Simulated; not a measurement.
**Ga3O2: a trial structure relaxed**

Aim: relax Ga3O2 from this start, anti-corundum type (R-3c, No. 167), and see where it ends.

Program: an electronic-structure code. Level of theory: DFT PBE, scalar-relativistic, plane waves, PAW. These are calculated values, not measurements.

1 further run of the same task is left out (set aside as unsound or not needed).

### 1 The system as given

The structure is trigonal, space group R-3c (No. 167). Conventional cell: a = 5.596 Å, b = 5.596 Å, c = 15.277 Å, α = 90.00°, β = 90.00°, γ = 120.00°. Ga (site symmetry 2) has 4 O at 2.18 to 2.32 Å as nearest neighbours. Around O (site symmetry 3) lie 6 Ga at 2.18 to 2.32 Å.

As a file:

```cif
data_structure
_symmetry_space_group_name_H-M 'R-3c:H'
_symmetry_Int_Tables_number 167
_cell_length_a 5.5956
_cell_length_b 5.5956
_cell_length_c 15.2772
_cell_angle_alpha 90.000
_cell_angle_beta 90.000
_cell_angle_gamma 120.000
_cell_volume 414.26
loop_
_atom_site_label
_atom_site_type_symbol
_atom_site_symmetry_multiplicity
_atom_site_Wyckoff_symbol
_atom_site_fract_x
_atom_site_fract_y
_atom_site_fract_z
_atom_site_occupancy
Ga1 Ga 18 e 0.30625 0.00000 0.25000 1
O1 O 12 c 0.00000 0.00000 0.35218 1
```

### 2 A first look at the start

The input, input.yaml:

```yaml
crystal:
  lattice:
    - [2.79780027, 1.615310739, 5.0924166388]
    - [-2.79780027, 1.615310739, 5.0924166388]
    - [0.0, -3.2306214781, 5.0924166388]
  atoms:
    - { symbol: Ga, position: [0.05625, 0.44375, 0.75] }
    - { symbol: Ga, position: [0.75, 0.05625, 0.44375] }
    - { symbol: Ga, position: [0.44375, 0.75, 0.05625] }
    - { symbol: Ga, position: [0.94375, 0.55625, 0.25] }
    - { symbol: Ga, position: [0.25, 0.94375, 0.55625] }
    - { symbol: Ga, position: [0.55625, 0.25, 0.94375] }
    - { symbol: O, position: [0.85218, 0.85218, 0.85218] }
    - { symbol: O, position: [0.64782, 0.64782, 0.64782] }
    - { symbol: O, position: [0.14782, 0.14782, 0.14782] }
    - { symbol: O, position: [0.35218, 0.35218, 0.35218] }
basis:
  ecutwfc: 420
kpoints:
  mp_grid: { grid: [6, 6, 6] }
hamiltonian:
  xc: pbe
scf:
  occupations: { method: gaussian, width: 0.1 }
  lower_state_search: "off"
output:
  forces: true
  stress: true
  eigenvalues: true
```

Command:

```console
$ dft run input.yaml --threads 1 --pin off --max-ram 2560MiB --backend cpu --events-out ev --progress --plain --runs-dir out
```

Standard output, cut to the lines that bear on the results:

```text
[...]
SCF converged after 8 iterations
Free energy (F): -24961.471099 eV
[...]
E sigma→0 (E₀):  -24961.463897 eV
Entropy (-TS):   -0.014405 eV (-1.440 meV/atom)
Fermi energy:    10.126992 eV
[...]
--- Forces (eV/Å), atoms counted from 1 ---
  atom   1  Ga     0.50072289    -0.00000000     0.00000000
  atom   2  Ga    -0.25036145     0.43363874     0.00000000
  atom   3  Ga    -0.25036145    -0.43363874    -0.00000000
  atom   4  Ga    -0.50072289    -0.00000000     0.00000000
  atom   5  Ga     0.25036145    -0.43363874    -0.00000000
  atom   6  Ga     0.25036145     0.43363874     0.00000000
  atom   7  O      0.00000000    -0.00000000     0.11914817
  atom   8  O      0.00000000     0.00000000    -0.11914817
[...]
--- Stress (GPa, compression-positive) ---
        8.501155       0.000000       0.000000
        0.000000       8.501155      -0.000000
        0.000000      -0.000000       9.950302
  P = ⅓ Tr σ = 8.9842 GPa (89.842 kbar)
--- Band table (eV; the first three rows and the last of 32) ---
[...]
```

Run time: 16 s. Hardware: 1 thread of Arm Neoverse V1, shared host; peak memory 0.52 GiB.

Read-out: pressure 9.0 GPa, largest force 0.50 eV/Å, gap on this mesh none (metal). With stress or forces this large, a rough relaxation on a coarse mesh goes ahead of the careful one.

### 3 Rough relaxation on the coarse mesh

input.yaml: that of step 2 with these lines changed.

```diff
@@ -29 +29,6 @@
   eigenvalues: true
+relax:
+  adjacent_minimum: "off"
+  f_tol: 0.04
+  max_steps: 70
+  cell: { stress_tol: 0.4 }
```

Command:

```console
$ dft run input.yaml --threads 1 --pin off --max-ram 2560MiB --backend cpu --events-out ev --progress --plain --runs-dir out
```

Standard output:

```text
Warning: RAYON_NUM_THREADS=1 ignored (pool sized by the plan → 1); use --threads N
Engine: dft, aarch64-unknown-linux-gnu
Pseudopotentials: kind: paw
Pseudopotential: Ga, paw, valence charge 13, recommended cutoff 420 eV (normal), Ga.paw
Pseudopotential: O, paw, valence charge 6, recommended cutoff 420 eV (normal), O.paw
Functional definition: PBE
  parameter kappa = 0.804
  parameter beta = 0.06672455060314922
  exchange = pbe_x(kappa = kappa, mu = beta*pi^2/3)
  correlation = pbe_c(beta = beta)
Crystal: 10 atoms, lattice volume = 138.085 Å³
Basis set: ecut = 420 eV, 2693 PW (Γ), exchange–correlation on 90×90×90 points (8 copies of the dense FFT grid, shifted against one another)
Bands: 62, of which v1, the nominal top of the filled ones, is band 51 counted from 1 (50 counted from 0)
Symmetry: 12 space group operations
Space group: R-3c (ITA 167), of the structure as read, at distance tolerance 5.2e-5 Å
k-points: 32 of 216
Non-local potential: Ga, projectors of the file, l = 0: 2, l = 1: 2, l = 2: 3, l = 3: 1
Non-local potential: O, projectors of the file, l = 0: 2, l = 1: 2, l = 2: 1
PAW form: soft (Blöchl's): semilocal exchange-correlation on the pseudo side does not see the compensation charge
PAW one-centre angular grid: Ga, 590 points (default); XC on 64 Gauss nodes
PAW one-centre angular grid: O, 110 points (default); XC on 64 Gauss nodes
Initial density: superposition of atomic densities (neutral atoms: chi_scale 0, normalization atom), corrected by the library's trained network
Initial wavefunctions: pseudopotential atomic-orbital guess
Functional: x = pbe(κ = 0.804, μ = 0.2195149727645171), c = pbe(β = 0.06672455060314922)
SCF iter   1: F=—  HF=-24961.483777 eV  |F-HF|=—  |Δ(HF+E_count)|=         —  Δρ=6.84e-3  dr2=6.40e-2  ethr=1.77e-3  ⟨swp⟩=5.5  Hψ=6563  notcnv=0  defer=12
preconditioner: auto → Kerker (q_TF=auto, 2.594 Å⁻¹)  [metal: Δε(μ)=0.006 eV  Ē_g=15.269 eV  σ=0.100 eV  W_gap=0.03  n_scr=46 (ndim 8)  ℏωp=31.9 eV  f_vac=0.000  D(μ)=2.82/eV (n_scr^D=14)]
SCF iter   2: F=—  HF=-24961.473813 eV  |F-HF|=—  |Δ(HF+E_count)|=   9.96e-3  Δρ=3.14e-3  dr2=1.56e-2  ethr=6.27e-5  ⟨swp⟩=1.0  Hψ=2304  notcnv=0  defer=20
SCF iter   3: F=—  HF=-24961.471255 eV  |F-HF|=—  |Δ(HF+E_count)|=   2.56e-3  Δρ=7.74e-4  dr2=8.90e-4  ethr=1.53e-5  ⟨swp⟩=2.0  Hψ=2375  notcnv=0  defer=20
SCF iter   4: F=—  HF=-24961.471144 eV  |F-HF|=—  |Δ(HF+E_count)|=   1.11e-4  Δρ=4.19e-4  dr2=2.00e-4  ethr=8.73e-7  ⟨swp⟩=2.0  Hψ=3345  notcnv=0  defer=20
SCF iter   5: F=—  HF=-24961.471011 eV  |F-HF|=—  |Δ(HF+E_count)|=   1.34e-4  Δρ=1.36e-4  dr2=1.88e-5  ethr=1.96e-7  ⟨swp⟩=2.0  Hψ=3351  notcnv=0  defer=20
SCF iter   6: F=—  HF=-24961.471100 eV  |F-HF|=—  |Δ(HF+E_count)|=   8.92e-5  Δρ=6.05e-5  dr2=4.93e-6  ethr=1.84e-8  ⟨swp⟩=2.0  Hψ=3477  notcnv=0  defer=20
SCF iter   7: F=—  HF=-24961.471099 eV  |F-HF|=—  |Δ(HF+E_count)|=   7.06e-7  Δρ=1.06e-5  dr2=2.93e-7  ethr=4.84e-9  ⟨swp⟩=2.0  Hψ=2802  notcnv=0  defer=20
SCF iter   8: F=-24961.471099 eV  HF=-24961.471099 eV  |F-HF|=9.35e-10  |Δ(HF+E_count)|=   1.36e-8  Δρ=3.30e-6  dr2=2.32e-8  ethr=9.80e-11  ⟨swp⟩=8.3  Hψ=7685  notcnv=0
SCF 1 converged in 8 iterations: F = -24961.471099 eV  dr2 = 2.32e-8
relax step   1: F+E_penalty+E_count = -24961.47109922 eV  Δ(F+E_penalty+E_count) = +0.000e0 eV  max|allowed force component| = 5.007e-1 eV/Å  Δτ_max = 0.0000 Å  P = +8.984 GPa  Ω = 138.085 Å³  (8 SCF iters, dr2 threshold 1.00e-7 eV, accepted)
[... from here on, the SCF cycles and remarks between the steps are left out ...]
relax step   2: F+E_penalty+E_count = -24961.88996273 eV  Δ(F+E_penalty+E_count) = -4.189e-1 eV  max|allowed force component| = 1.749e-1 eV/Å  Δτ_max = 0.0548 Å  P = +1.909 GPa  Ω = 147.944 Å³  energy of the carried Pulay correction = -2.218e-2 eV  (7 SCF iters, dr2 threshold 1.00e-6 eV, accepted)
relax step   3: F+E_penalty+E_count = -24961.96802915 eV  Δ(F+E_penalty+E_count) = -7.807e-2 eV  max|allowed force component| = 2.468e-1 eV/Å  Δτ_max = 0.0570 Å  P = -0.537 GPa  Ω = 150.687 Å³  energy of the carried Pulay correction = -2.808e-2 eV  (7 SCF iters, dr2 threshold 1.00e-6 eV, accepted)
relax step   4: F+E_penalty+E_count = -24961.91465786 eV  Δ(F+E_penalty+E_count) = +5.337e-2 eV  max|allowed force component| = 5.816e-1 eV/Å  Δτ_max = 0.1962 Å  P = -3.637 GPa  Ω = 150.668 Å³  energy of the carried Pulay correction = -2.804e-2 eV  (8 SCF iters, dr2 threshold 1.00e-6 eV, rejected (line search))
relax step   5: F+E_penalty+E_count = -24962.07416802 eV  Δ(F+E_penalty+E_count) = -1.061e-1 eV  max|allowed force component| = 4.199e-1 eV/Å  Δτ_max = 0.0832 Å  P = -1.301 GPa  Ω = 149.497 Å³  energy of the carried Pulay correction = -2.554e-2 eV  (8 SCF iters, accepted)
relax step   6: F+E_penalty+E_count = -24962.17655231 eV  Δ(F+E_penalty+E_count) = -1.024e-1 eV  max|allowed force component| = 4.370e-1 eV/Å  Δτ_max = 0.0794 Å  P = -1.962 GPa  Ω = 147.881 Å³  energy of the carried Pulay correction = -2.204e-2 eV  (7 SCF iters, dr2 threshold 1.00e-6 eV, accepted)
relax step   7: F+E_penalty+E_count = -24962.50260254 eV  Δ(F+E_penalty+E_count) = -3.261e-1 eV  max|allowed force component| = 7.548e-1 eV/Å  Δτ_max = 0.1318 Å  P = -2.792 GPa  Ω = 143.490 Å³  energy of the carried Pulay correction = -1.235e-2 eV  (8 SCF iters, dr2 threshold 1.00e-6 eV, accepted)
relax step   8: F+E_penalty+E_count = -24963.09761459 eV  Δ(F+E_penalty+E_count) = -5.950e-1 eV  max|allowed force component| = 1.021e0 eV/Å  Δτ_max = 0.1088 Å  P = -3.670 GPa  Ω = 138.930 Å³  energy of the carried Pulay correction = -1.962e-3 eV  (8 SCF iters, dr2 threshold 1.00e-6 eV, accepted)
relax step   9: F+E_penalty+E_count = -24963.69861453 eV  Δ(F+E_penalty+E_count) = -6.010e-1 eV  max|allowed force component| = 9.808e-1 eV/Å  Δτ_max = 0.0462 Å  P = -2.701 GPa  Ω = 133.795 Å³  energy of the carried Pulay correction = +1.015e-2 eV  (8 SCF iters, dr2 threshold 1.00e-6 eV, accepted)
relax step  10: F+E_penalty+E_count = -24962.86908219 eV  Δ(F+E_penalty+E_count) = +8.295e-1 eV  max|allowed force component| = 1.749e0 eV/Å  Δτ_max = 0.1943 Å  P = +1.913 GPa  Ω = 130.720 Å³  energy of the carried Pulay correction = +1.763e-2 eV  (9 SCF iters, dr2 threshold 1.00e-6 eV, rejected (line search))
relax step  11: F+E_penalty+E_count = -24963.96987522 eV  Δ(F+E_penalty+E_count) = -2.713e-1 eV  max|allowed force component| = 6.400e-1 eV/Å  Δτ_max = 0.0668 Å  P = +0.925 GPa  Ω = 132.191 Å³  energy of the carried Pulay correction = +1.403e-2 eV  (10 SCF iters, accepted)
relax step  12: F+E_penalty+E_count = -24963.82275060 eV  Δ(F+E_penalty+E_count) = +1.471e-1 eV  max|allowed force component| = 7.847e-1 eV/Å  Δτ_max = 0.0970 Å  P = -0.192 GPa  Ω = 136.005 Å³  energy of the carried Pulay correction = +4.884e-3 eV  (7 SCF iters, dr2 threshold 1.00e-6 eV, rejected (line search))
relax step  13: F+E_penalty+E_count = -24964.03799333 eV  Δ(F+E_penalty+E_count) = -6.812e-2 eV  max|allowed force component| = 1.702e-2 eV/Å  Δτ_max = 0.0306 Å  P = -0.197 GPa  Ω = 133.736 Å³  energy of the carried Pulay correction = +1.030e-2 eV  (9 SCF iters, accepted)
relax step  14: F+E_penalty+E_count = -24964.03830638 eV  Δ(F+E_penalty+E_count) = -3.130e-4 eV  max|allowed force component| = 2.549e-2 eV/Å  Δτ_max = 0.0028 Å  P = +0.575 GPa  Ω = 133.149 Å³  energy of the carried Pulay correction = +1.171e-2 eV  (6 SCF iters, dr2 threshold 8.24e-7 eV, rejected (line search))
relax step  15: F+E_penalty+E_count = -24964.03848299 eV  Δ(F+E_penalty+E_count) = -4.897e-4 eV  max|allowed force component| = 9.521e-4 eV/Å  Δτ_max = 0.0008 Å  P = -0.010 GPa  Ω = 133.698 Å³  energy of the carried Pulay correction = +1.039e-2 eV  (7 SCF iters, accepted)
relax step  16: F+E_penalty+E_count = -24964.56174214 eV  Δ(F+E_penalty+E_count) = -5.233e-1 eV  max|allowed force component| = 1.153e-1 eV/Å  Δτ_max = 0.0000 Å  P = +4.017 GPa  Ω = 133.698 Å³  stress off target by 1.09e1 GPa  SCF on the basis re-selected at this cell (its energy is not comparable with the rows above)  (8 SCF iters)
relax step  17: F+E_penalty+E_count = -24964.60481461 eV  Δ(F+E_penalty+E_count) = -4.307e-2 eV  max|allowed force component| = 1.273e-1 eV/Å  Δτ_max = 0.0036 Å  P = +3.517 GPa  Ω = 134.405 Å³  energy of the carried Pulay correction = -2.037e-3 eV  (6 SCF iters, dr2 threshold 1.00e-6 eV, accepted)
relax step  18: F+E_penalty+E_count = -24964.66687799 eV  Δ(F+E_penalty+E_count) = -6.206e-2 eV  max|allowed force component| = 1.207e-1 eV/Å  Δτ_max = 0.0067 Å  P = +3.202 GPa  Ω = 135.004 Å³  energy of the carried Pulay correction = -3.888e-3 eV  (6 SCF iters, dr2 threshold 1.00e-6 eV, accepted)
relax step  19: F+E_penalty+E_count = -24964.74935120 eV  Δ(F+E_penalty+E_count) = -8.247e-2 eV  max|allowed force component| = 1.077e-1 eV/Å  Δτ_max = 0.0101 Å  P = +2.681 GPa  Ω = 136.200 Å³  energy of the carried Pulay correction = -7.417e-3 eV  (6 SCF iters, dr2 threshold 1.00e-6 eV, accepted)
relax step  20: F+E_penalty+E_count = -24964.84826636 eV  Δ(F+E_penalty+E_count) = -9.892e-2 eV  max|allowed force component| = 7.574e-2 eV/Å  Δτ_max = 0.0154 Å  P = +1.987 GPa  Ω = 138.019 Å³  energy of the carried Pulay correction = -1.271e-2 eV  (7 SCF iters, dr2 threshold 1.00e-6 eV, accepted)
relax step  21: F+E_penalty+E_count = -24964.95404099 eV  Δ(F+E_penalty+E_count) = -1.058e-1 eV  max|allowed force component| = 5.282e-2 eV/Å  Δτ_max = 0.0213 Å  P = +1.279 GPa  Ω = 140.486 Å³  energy of the carried Pulay correction = -1.992e-2 eV  (7 SCF iters, dr2 threshold 1.00e-6 eV, accepted)
relax step  22: F+E_penalty+E_count = -24965.02145979 eV  Δ(F+E_penalty+E_count) = -6.742e-2 eV  max|allowed force component| = 2.915e-2 eV/Å  Δτ_max = 0.0327 Å  P = +0.143 GPa  Ω = 144.563 Å³  energy of the carried Pulay correction = -3.145e-2 eV  (7 SCF iters, dr2 threshold 1.00e-6 eV, accepted)
relax step  23: F+E_penalty+E_count = -24965.02424041 eV  Δ(F+E_penalty+E_count) = -2.781e-3 eV  max|allowed force component| = 3.278e-2 eV/Å  Δτ_max = 0.0105 Å  P = +0.347 GPa  Ω = 145.269 Å³  energy of the carried Pulay correction = -3.367e-2 eV  (5 SCF iters, dr2 threshold 1.00e-6 eV, accepted)
relax step  24: F+E_penalty+E_count = -24965.02359795 eV  Δ(F+E_penalty+E_count) = +6.425e-4 eV  max|allowed force component| = 4.039e-3 eV/Å  Δτ_max = 0.0004 Å  P = +0.005 GPa  Ω = 145.787 Å³  energy of the carried Pulay correction = -3.493e-2 eV  (5 SCF iters, dr2 threshold 4.23e-7 eV, accepted)
relax step  25: F+E_penalty+E_count = -24965.13121360 eV  Δ(F+E_penalty+E_count) = -1.076e-1 eV  max|allowed force component| = 2.176e-2 eV/Å  Δτ_max = 0.0000 Å  P = +0.966 GPa  Ω = 145.787 Å³  stress off target by 2.17e0 GPa  SCF on the basis re-selected at this cell (its energy is not comparable with the rows above)  (7 SCF iters)
relax step  26: F+E_penalty+E_count = -24965.14961441 eV  Δ(F+E_penalty+E_count) = -1.840e-2 eV  max|allowed force component| = 7.606e-2 eV/Å  Δτ_max = 0.0129 Å  P = +0.301 GPa  Ω = 148.577 Å³  energy of the carried Pulay correction = -8.113e-3 eV  (6 SCF iters, dr2 threshold 1.00e-6 eV, accepted)
relax step  27: F+E_penalty+E_count = -24965.14707151 eV  Δ(F+E_penalty+E_count) = +2.543e-3 eV  max|allowed force component| = 1.071e-1 eV/Å  Δτ_max = 0.0228 Å  P = +0.206 GPa  Ω = 151.714 Å³  energy of the carried Pulay correction = -1.842e-2 eV  (7 SCF iters, dr2 threshold 6.86e-7 eV, accepted)
relax step  28: F+E_penalty+E_count = -24965.14795557 eV  Δ(F+E_penalty+E_count) = -8.841e-4 eV  max|allowed force component| = 3.016e-3 eV/Å  Δτ_max = 0.0034 Å  P = -0.027 GPa  Ω = 151.840 Å³  energy of the carried Pulay correction = -1.889e-2 eV  (5 SCF iters, dr2 threshold 8.95e-7 eV, accepted)
relax step  29: F+E_penalty+E_count = -24965.17076639 eV  Δ(F+E_penalty+E_count) = -2.281e-2 eV  max|allowed force component| = 1.821e-3 eV/Å  Δτ_max = 0.0000 Å  P = +0.029 GPa  Ω = 151.840 Å³  stress off target by 2.27e-1 GPa  SCF on the basis re-selected at this cell (its energy is not comparable with the rows above)  (7 SCF iters)
basis re-selected at this cell: Δ(F+E_penalty+E_count) = -2.281e-2 eV, ΔP = +0.057 GPa vs the last step (what re-selecting the basis moved, of the pressure what is left beyond the Pulay correction that the steps carried, after the strain that the cell walked since its last selection, with what the two solves' SCF thresholds leave and, on support functions, any second-order correction that the steps lacked; it is no measure of the basis error at this ecutwfc). This SCF's stress stands 2.27e-1 GPa from its target on what of the cell is left free (relax.cell.stress_tol is 4.00e-1 GPa) and its largest allowed force component is 1.82e-3 eV/Å (relax.f_tol is 4.00e-2 eV/Å): within both
SCF converged after 7 iterations
Free energy (F): -24965.170766 eV
Harris-Foulkes:  -24965.170766 eV  (|F-HF|=1.78e-10)
Internal energy: -24965.135330 eV  (E = F + TS)
E sigma→0 (E₀):  -24965.153048 eV
Entropy (-TS):   -0.035437 eV (-3.544 meV/atom)
Fermi energy:    8.064444 eV
--- Per-component energies (eV) ---
  E_band       = -351.151523
  E_kinetic    = 1384.648487
  E_local      = -13209.775083  (includes V_loc(G=0)·N_el)
  E_nonlocal   = 2745.275797
  E_hartree    = 6030.624305
  E_xc         = -705.284059
  E_vxc        = -718.346730  (∫ρ·V_xc dr)
  E_paw        = -12566.825952  (= ΣΔE_a)
  E_vpaw       = -2614.210493  (= ΣTr[D̂ρ^β])
  E_aug_tail   = 0.008596  (compensation charges beyond the density's cutoff)
  E_ewald      = -8643.807421
  E_smearing   = -0.035437  (= −TS)
  E_closure    = -0.000000  (closes the sum)
  Σ components = -24965.170766   (vs F -24965.170766, Δ=0.00e0)
--- Forces (eV/Å), atoms counted from 1 ---
  atom   1  Ga     0.00182087     0.00000000    -0.00000000
  atom   2  Ga    -0.00091043     0.00157692     0.00000000
  atom   3  Ga    -0.00091043    -0.00157692    -0.00000000
  atom   4  Ga    -0.00182087     0.00000000     0.00000000
  atom   5  Ga     0.00091043    -0.00157692    -0.00000000
  atom   6  Ga     0.00091043     0.00157692     0.00000000
  atom   7  O     -0.00000000     0.00000000    -0.00094495
  atom   8  O     -0.00000000    -0.00000000     0.00094495
  atom   9  O      0.00000000    -0.00000000     0.00094495
  atom  10  O      0.00000000     0.00000000    -0.00094495
  max |Σ_I F_I| component: 9.25e-18 eV/Å
--- Stress (GPa, compression-positive) ---
       -0.069618       0.000000       0.000000
        0.000000      -0.069618      -0.000000
        0.000000      -0.000000       0.226709
  P = ⅓ Tr σ = 0.0292 GPa (0.292 kbar)
--- Band table (eV; the first three rows and the last of 32) ---
  k-point 0: bands = ["-11.4311", "-11.0595", "-10.4134", "-10.1158", "-6.8622", "-6.8436", "-6.7718", "-6.7718", "-6.7704", "-6.7704", "-6.7485", "-6.7485", "-6.7406", "-6.7406", "-6.7027", "-6.6949", "-6.6582", "-6.6582", "-6.6551", "-6.6551", "-6.6210", "-6.6195", "-6.5653", "-6.5653", "-6.5641", "-6.5641", "-6.5510", "-6.5510", "-6.5443", "-6.5443", "-6.5107", "-6.4008", "-6.2557", "-6.0399", "-0.2132", "0.8755", "2.1134", "2.1134", "2.8086", "2.8086", "2.8465", "4.0193", "4.0193", "4.7693", "4.7693", "5.0311", "5.1411", "5.4601", "7.4971", "7.5689", "7.5689", "7.9814", "7.9814", "8.8993", "9.6805", "11.6632", "11.6632", "12.2392", "12.2392", "12.4282", "13.9220", "13.9220"]
[... 3 lines left out ...]
--- Relaxed structure (26 steps of the walk, 22 accepted, 3 SCFs on fresh bases) ---
  F+E_penalty+E_count = -24965.17076639 eV   max|allowed force component| = 1.821e-3 eV/Å   (the final SCF, on the basis selected at the relaxed cell)
  cell:  # Å, volume = 151.8401 Å³
    - [2.4359710227263816, 1.4064085256850287, 7.386721806210439]
    - [-2.4359710227263816, 1.4064085256850287, 7.386721806210439]
    - [4.045048490865737e-33, -2.8128170514425848, 7.386721806196632]
  atoms:
    - { symbol: Ga, position: [0.07797090155977077, 0.42202909844022923, 0.75] }
    - { symbol: Ga, position: [0.75, 0.07797090155977077, 0.4220290984402292] }
    - { symbol: Ga, position: [0.4220290984402293, 0.75, 0.07797090155977088] }
    - { symbol: Ga, position: [0.9220290984402291, 0.5779709015597707, 0.25000000000000006] }
    - { symbol: Ga, position: [0.25000000000000006, 0.9220290984402291, 0.5779709015597708] }
    - { symbol: Ga, position: [0.5779709015597707, 0.25, 0.9220290984402293] }
    - { symbol: O, position: [0.806114838578593, 0.806114838578593, 0.806114838578593] }
    - { symbol: O, position: [0.6938851614214071, 0.6938851614214071, 0.6938851614214071] }
    - { symbol: O, position: [0.1938851614214071, 0.1938851614214071, 0.19388516142140713] }
    - { symbol: O, position: [0.3061148385785929, 0.3061148385785929, 0.3061148385785929] }
```

It took 10 min on 1 thread of Arm Neoverse V1, shared host; peak memory 0.6 GiB.

Step by step:

```csv
step,E - E(step 1) (eV/cell),largest force component (eV/Å),pressure (GPa),volume (Å³)
1,0.0000,0.5007,8.98,138.09
2,-0.4189,0.1749,1.91,147.94
3,-0.4969,0.2468,-0.54,150.69
4,-0.4436,0.5816,-3.64,150.67
5,-0.6031,0.4199,-1.30,149.50
6,-0.7055,0.4370,-1.96,147.88
7,-1.0315,0.7548,-2.79,143.49
8,-1.6265,1.0205,-3.67,138.93
9,-2.2275,0.9808,-2.70,133.80
10,-1.3980,1.7485,1.91,130.72
11,-2.4988,0.6400,0.93,132.19
12,-2.3517,0.7847,-0.19,136.01
13,-2.5669,0.0170,-0.20,133.74
14,-2.5672,0.0255,0.57,133.15
15,-2.5674,0.0010,-0.01,133.70
16,-3.0906,0.1153,4.02,133.70
17,-3.1337,0.1273,3.52,134.40
18,-3.1958,0.1207,3.20,135.00
19,-3.2783,0.1077,2.68,136.20
20,-3.3772,0.0757,1.99,138.02
21,-3.4829,0.0528,1.28,140.49
22,-3.5504,0.0291,0.14,144.56
23,-3.5531,0.0328,0.35,145.27
24,-3.5525,0.0040,0.01,145.79
25,-3.6601,0.0218,0.97,145.79
26,-3.6785,0.0761,0.30,148.58
27,-3.6760,0.1071,0.21,151.71
28,-3.6769,0.0030,-0.03,151.84
29,-3.6997,0.0018,0.03,151.84
```

Step 1 is the start. Steps 16, 25, 29 each repeat the geometry before them on a plane-wave basis chosen anew, so the energy can jump there without any move. Steps 4, 10, 12, 14 were tried and not accepted. The walk judges its steps with a correction for the finite basis (Pulay term) that this column leaves out, so accepted steps can climb here and lower ones be refused.

Lengths and angles in the start's conventional setting:

|  | before | after | change |
| --- | --- | --- | --- |
| a (Å) | 5.596 | 4.872 | -12.9 % |
| b (Å) | 5.596 | 4.872 | -12.9 % |
| c (Å) | 15.277 | 22.160 | +45.1 % |
| volume (Å³/atom) | 13.81 | 15.18 | +10.0 % |
| shortest distance (Å) | 2.181 | 2.025 | -7.2 % |
| space group (0.01 Å) | R-3c | R-3c | same |

The end holds layers, chains or molecules that no bond joins, and this functional has no dispersion term, so the space between them comes out too large.

The run keeps the 12 symmetry operations of the start, so it could not have lowered the symmetry.

[end of part 1 of 2]
